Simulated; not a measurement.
A first try at energies of removing a hydrogen of CH₃ClMgS, SMILES C[S][Mg][Cl], using the program, Python API.

`bde_ch3clmgs.py`
```python
"""X-H bond energies of CH3ClMgS without relaxation."""

import dft


def energy(molecule, charge=0, unpaired=0):
    calc = molecule.calculation().functional("HF")
    if charge:
        calc = calc.charge(charge)
    if unpaired:
        calc = calc.spin("collinear", total=unpaired)
    report = calc.run(threads=1).report
    if report["published_state_doubts"]:
        print("  doubts:", report["published_state_doubts"])
    return report["free_energy_ev"]

def without(molecule, index):
    rest = dft.Crystal.molecule()
    for i, site in enumerate(molecule.cartesian_sites):
        if i != index:
            rest = rest.atom(site.symbol, site.position_ang)
    return rest

system = (
    dft.Crystal.molecule()
    .atom("C", (-0.3722, 1.0994, -0.0436))
    .atom("S", (0.6442, 0.5568, 1.2873))
    .atom("Mg", (0.7294, -1.6764, 0.3185))
    .atom("Cl", (0.9463, -3.848, -0.6049))
    .atom("H", (-1.3532, 0.5396, -0.0883))
    .atom("H", (-0.6676, 2.2295, 0.1054))
    .atom("H", (0.1342, 1.031, -1.0202))
)

whole = energy(system, 0)
hydrogen = energy(dft.Crystal.molecule().atom("H", (0, 0, 0)), 0, 1)
print(f"E(molecule) = {whole:.5f} eV, E(H) = {hydrogen:.5f} eV")
for index in [6]:
    radical = energy(without(system, index), 0, 1)
    print(f"H{index}: homolysis {96.485332 * (radical + hydrogen - whole):.1f} kJ/mol")
    anion = energy(without(system, index), -1)
    print(f"H{index}: loss of a proton {96.485332 * (anion - whole):.1f} kJ/mol")
```

Output of `python bde_ch3clmgs.py`:
```text
Traceback (most recent call last):
  File "bde_ch3clmgs.py", line 35, in <module>
    whole = energy(system, 0)
  File "bde_ch3clmgs.py", line 12, in energy
    report = calc.run(threads=1).report
             ~~~~~~~~^^^^^^^^^^^
  ...
dft.RefusalError: crystal.periodic: [false, false, false] — plane waves serve no molecule in free space; run it in a periodic box (the manual's SCF settings, § Molecules in a box). Leave crystal.periodic out and type crystal.lattice, kpoints, scf.occupations.method, an open shell's moments and, for an ion, output.charged_corrections. Or set basis.gaussian
```
(Library frames cut from the traceback.)

Why does it end like this?

The fault: no basis is stated. The change:

The script, `bde_ch3clmgs.py`:
```python
"""X-H bond energies of CH3ClMgS without relaxation."""

import dft


def energy(molecule, charge=0, unpaired=0):
    calc = molecule.calculation().basis(gaussian="pcseg-2").functional("HF")
    if charge:
        calc = calc.charge(charge)
    if unpaired:
        calc = calc.spin("collinear", total=unpaired)
    report = calc.run(threads=1).report
    if report["published_state_doubts"]:
        print("  doubts:", report["published_state_doubts"])
    return report["free_energy_ev"]

def without(molecule, index):
    rest = dft.Crystal.molecule()
    for i, site in enumerate(molecule.cartesian_sites):
        if i != index:
            rest = rest.atom(site.symbol, site.position_ang)
    return rest

system = (
    dft.Crystal.molecule()
    .atom("C", (-0.3722, 1.0994, -0.0436))
    .atom("S", (0.6442, 0.5568, 1.2873))
    .atom("Mg", (0.7294, -1.6764, 0.3185))
    .atom("Cl", (0.9463, -3.848, -0.6049))
    .atom("H", (-1.3532, 0.5396, -0.0883))
    .atom("H", (-0.6676, 2.2295, 0.1054))
    .atom("H", (0.1342, 1.031, -1.0202))
)

whole = energy(system, 0)
hydrogen = energy(dft.Crystal.molecule().atom("H", (0, 0, 0)), 0, 1)
print(f"E(molecule) = {whole:.5f} eV, E(H) = {hydrogen:.5f} eV")
for index in [6]:
    radical = energy(without(system, index), 0, 1)
    print(f"H{index}: homolysis {96.485332 * (radical + hydrogen - whole):.1f} kJ/mol")
    anion = energy(without(system, index), -1)
    print(f"H{index}: loss of a proton {96.485332 * (anion - whole):.1f} kJ/mol")
```

The mended script runs so:

```console
$ python bde_ch3clmgs.py
E(molecule) = -29834.17297 eV, E(H) = -13.60238 eV
H6: homolysis 342.1 kJ/mol
H6: loss of a proton 1715.0 kJ/mol
```

Notes:
- Total energies depend on the basis set; only differences at equal settings carry meaning.
- The geometry is a force-field or estimated start, not a minimum of this method, and the basis set is short of its limit. All parts are taken at fixed geometry, without zero-point energy.
- Hartree-Fock leaves correlation out, so bond, atomisation and ionisation energies come out well too low.
- Anions want diffuse functions, which this basis lacks.
- Wall time of the script: 8.9 s on 1 thread of Arm Neoverse V2, with other jobs on the host, peak memory 0.41 GiB.
